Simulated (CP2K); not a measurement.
# PM6 run of SnN2H6 (SMILES [NH2][SnH2][NH2])

What is the energy change on altering one bond length of SnN2H6 at PM6? The job is set up through an ASE script.

The calculation is run with CP2K 2026.2.

5 further runs of the same task are left out: 1 that didn't finish, 4 set aside as unsound or not needed.

## (1) The system as given

SnN2H6 has 9 atoms, charge 0, and is taken as a singlet. As SMILES, `[NH2][SnH2][NH2]`. Geometry: a GFN2-xTB relaxation, a rough one for these elements and not checked as a minimum. This is one conformer, not always the lowest.

Bond lengths: N1–Sn2 2.002 Å, Sn2–N3 2.002 Å, N1–H4 1.010 Å, N1–H5 1.010 Å, Sn2–H6 1.655 Å, Sn2–H7 1.710 Å, N3–H8 1.010 Å, N3–H9 1.010 Å. Some angles: N1–Sn2–N3 103.5°, N1–Sn2–H6 106.7°, N1–Sn2–H7 115.2°, N3–Sn2–H6 106.7°, N3–Sn2–H7 115.2°, Sn2–N1–H4 115.5°, Sn2–N1–H5 115.8°, Sn2–N3–H8 115.5°, Sn2–N3–H9 115.8°, H6–Sn2–H7 109.0°.

## (2) Energy and gradient at PM6

Contents of calc.py:

```python
import numpy as np
from ase import Atoms
from ase.calculators.cp2k import CP2K

atoms = Atoms(['N', 'Sn', 'N', 'H', 'H', 'H', 'H', 'H', 'H'],
              positions=[(-1.187770, 0.544730, -1.045040),
                         (0.542540, 0.443830, -0.043800),
                         (0.153120, -0.854160, 1.429560),
                         (-1.635560, -0.341950, -1.229700),
                         (-1.161640, 1.051310, -1.918540),
                         (0.766090, 1.919700, 0.671000),
                         (1.914470, 0.074110, -0.995580),
                         (-0.339380, -1.691620, 1.152400),
                         (0.948140, -1.145930, 1.979710)])
atoms.set_cell([15.6, 15.6, 15.9])
atoms.center()
cp2k_input = """
&FORCE_EVAL
 METHOD QUICKSTEP
 &DFT
  CHARGE 0
  MULTIPLICITY 1
  # Quickstep
  &QS
   METHOD PM6
   EPS_DEFAULT 1.0E-10
   &SE
    &COULOMB
     CUTOFF [angstrom] 50
     RC_RANGE [angstrom] 0
    &END COULOMB
    &EXCHANGE
     CUTOFF [angstrom] 50
     RC_RANGE [angstrom] 0
    &END EXCHANGE
   &END SE
  &END QS
  # cluster boundary conditions
  &POISSON
   PERIODIC NONE
   POISSON_SOLVER ANALYTIC
  &END POISSON
  &SCF
   SCF_GUESS ATOMIC
   EPS_SCF 1.0E-06
   MAX_SCF 30
   &OT ON
    MINIMIZER DIIS
    PRECONDITIONER FULL_ALL
   &END OT
   &OUTER_SCF
    EPS_SCF 1.0E-06
    MAX_SCF 5
   &END OUTER_SCF
  &END SCF
  # extra output
  &PRINT
   &MOMENTS
    PERIODIC F
    REFERENCE COM
    MAX_MOMENT 1
   &END MOMENTS
   &MO_CUBES
    NLUMO 5
    NHOMO -1
    WRITE_CUBE F
   &END MO_CUBES
   &HIRSHFELD OFF
   &END HIRSHFELD
  &END PRINT
 &END DFT
 # structure
 &SUBSYS
 &END SUBSYS
&END FORCE_EVAL
"""
calculator = CP2K(command="cp2k.psmp -s", label="gas", inp=cp2k_input, basis_set=None, basis_set_file=None, potential_file=None, pseudo_potential=None, xc=None, cutoff=None, max_scf=None, charge=None, uks=False,
            force_eval_method=None, print_level="LOW", poisson_solver=None, stress_tensor=False)
atoms.calc = calculator
print("E / eV:", round(atoms.get_potential_energy(), 6))
forces = atoms.get_forces()
print(np.array2string(forces, precision=5, suppress_small=True))
print("largest force / (eV/A): %.4f" % np.linalg.norm(forces, axis=1).max())
```

Run with:

```console
$ OMP_NUM_THREADS=1 python calc.py
```

Output:

```text
E / eV: -512.905546
[[ 0.47474 -0.22135 -0.10914]
 [ 0.04867 -0.21258 -0.14522]
 [ 0.28679 -0.02828 -0.45239]
 [-0.15212  0.06783 -0.00723]
 [-0.09375 -0.0076  -0.03916]
 [-0.00955  0.73687  0.42043]
 [-0.45639 -0.24126  0.1093 ]
 [-0.06618 -0.02362  0.15178]
 [-0.0322  -0.07001  0.07163]]
largest force / (eV/A): 0.8484
```

gas.out:

```text
CP2K| version string:                                       CP2K version 2026.2
 CP2K| Input file name                                                   gas.inp

[... 22 lines left out ...]
 *** WARNING in qs_kind_types.F:2264 :: Information provided in the input ***
[... 86 lines left out ...]
  Heat of formation [kcal/mol]:                                53.17467782645672
[... 22 lines left out ...]
  *** SCF run converged in     5 steps ***
[... 11 lines left out ...]
  outer SCF iter =    2 RMS gradient =   0.87E-06 energy =        -18.8489327967
[... 3 lines left out ...]
 SE_DIPOLE| Moment [a.u.]          -1.11559393       0.57205969       0.92640286
[... 3 lines left out ...]
 *** WARNING in qs_scf_post_se.F:140 :: Printing of MO cube files not ***
[... 28 lines left out ...]
 -------------------------------------------------------------------------------
```

It took 1.8 s on 1 thread of Arm Neoverse N1, shared host; peak memory 0.14 GiB.

## (3) The distorted shape, same level

Contents of job.py:

```python
import numpy as np
from ase import Atoms
from ase.calculators.cp2k import CP2K

atoms = Atoms(['N', 'Sn', 'N', 'H', 'H', 'H', 'H', 'H', 'H'],
              positions=[(-1.267300, 0.573917, -1.100074),
                         (0.463010, 0.473017, -0.098834),
                         (0.073590, -0.824973, 1.374526),
                         (-1.715090, -0.312763, -1.284734),
                         (-1.241170, 1.080497, -1.973574),
                         (0.686560, 1.948887, 0.615966),
                         (1.834940, 0.103297, -1.050614),
                         (-0.418910, -1.662433, 1.097366),
                         (0.948140, -1.145930, 1.979710)])
atoms.set_cell([15.6, 15.6, 16.0])
atoms.center()
cp2k_input = """
&FORCE_EVAL
  METHOD QS
  &DFT
    &QS
      METHOD PM6
      EPS_DEFAULT 1.0E-10
      &SE
        &COULOMB
          CUTOFF [angstrom] 50
          RC_RANGE [angstrom] 0
        &END COULOMB
        &EXCHANGE
          CUTOFF [angstrom] 50
          RC_RANGE [angstrom] 0
        &END EXCHANGE
      &END SE
    &END QS
    &POISSON
      PERIODIC NONE
      POISSON_SOLVER ANALYTIC
    &END POISSON
    &SCF
      SCF_GUESS ATOMIC
      EPS_SCF 1.0E-06
      MAX_SCF 30
      &OT
        MINIMIZER DIIS
        PRECONDITIONER FULL_ALL
      &END OT
      &OUTER_SCF
        EPS_SCF 1.0E-06
        MAX_SCF 5
      &END OUTER_SCF
    &END SCF
    ! extra output
    &PRINT
      &MOMENTS
        PERIODIC F
        REFERENCE COM
        MAX_MOMENT 1
      &END MOMENTS
      &MO_CUBES
        NLUMO 5
        NHOMO -1
        WRITE_CUBE F
      &END MO_CUBES
      &HIRSHFELD OFF
      &END HIRSHFELD
    &END PRINT
  &END DFT
  ! atoms, cell and kinds
  &SUBSYS
  &END SUBSYS
&END FORCE_EVAL
"""
calc = CP2K(command="cp2k.psmp -s", label="job", inp=cp2k_input, basis_set=None, basis_set_file=None, potential_file=None, pseudo_potential=None, xc=None, cutoff=None, max_scf=None, charge=None, uks=False,
            force_eval_method=None, print_level="LOW", poisson_solver=None, stress_tensor=False)
atoms.calc = calc
print("E / eV:", round(atoms.get_potential_energy(), 6))
forces = atoms.get_forces()
print(np.array2string(forces, precision=5, suppress_small=True))
print("largest force / (eV/A): %.4f" % np.linalg.norm(forces, axis=1).max())
```

Run with:

```console
$ OMP_NUM_THREADS=1 python job.py
```

Output:

```text
E / eV: -512.776869
[[ 0.4723  -0.22212 -0.11079]
 [ 0.09403 -0.32825 -0.01988]
 [ 2.01509 -0.59176  0.82329]
 [-0.15241  0.06845 -0.00724]
 [-0.0939  -0.00825 -0.03908]
 [-0.00984  0.73603  0.42004]
 [-0.45531 -0.23628  0.10596]
 [ 0.07258 -0.02627  0.21628]
 [-1.94254  0.60846 -1.38858]]
largest force / (eV/A): 2.4641
```

job.out:

```text
CP2K| version string:                                       CP2K version 2026.2
 CP2K| Input file name                                                   job.inp

[... 22 lines left out ...]
 *** WARNING in qs_kind_types.F:2264 :: Information provided in the input ***
[... 86 lines left out ...]
  Heat of formation [kcal/mol]:                                56.14202326743897
[... 22 lines left out ...]
  *** SCF run converged in     5 steps ***
[... 11 lines left out ...]
  outer SCF iter =    2 RMS gradient =   0.88E-06 energy =        -18.8442040243
[... 3 lines left out ...]
 SE_DIPOLE| Moment [a.u.]          -1.15035611       0.59213459       0.90010902
[... 3 lines left out ...]
 *** WARNING in qs_scf_post_se.F:140 :: Printing of MO cube files not ***
[... 28 lines left out ...]
 -------------------------------------------------------------------------------
```

It took 1.8 s on 1 thread of Arm Neoverse N1, shared host; peak memory 0.14 GiB.

## (4) Results

At PM6:

| quantity | value |
| --- | --- |
| first shape: total energy | -18.84893 Eh |
| first shape: dipole moment | 3.96 D |
| first shape: heat of formation | 53.2 kcal/mol |
| distorted shape: total energy | -18.84420 Eh |
| distorted shape: dipole moment | 4.01 D |
| distorted shape: heat of formation | 56.1 kcal/mol |
| energy change with the N3–H9 bond stretched from 1.010 to 1.111 Å | 0.129 eV |

**Reading.** With the N3–H9 bond stretched from 1.010 to 1.111 Å the energy rises by 0.13 eV (3.0 kcal/mol). The first shape isn't relaxed at this level, so the change isn't measured from a minimum.
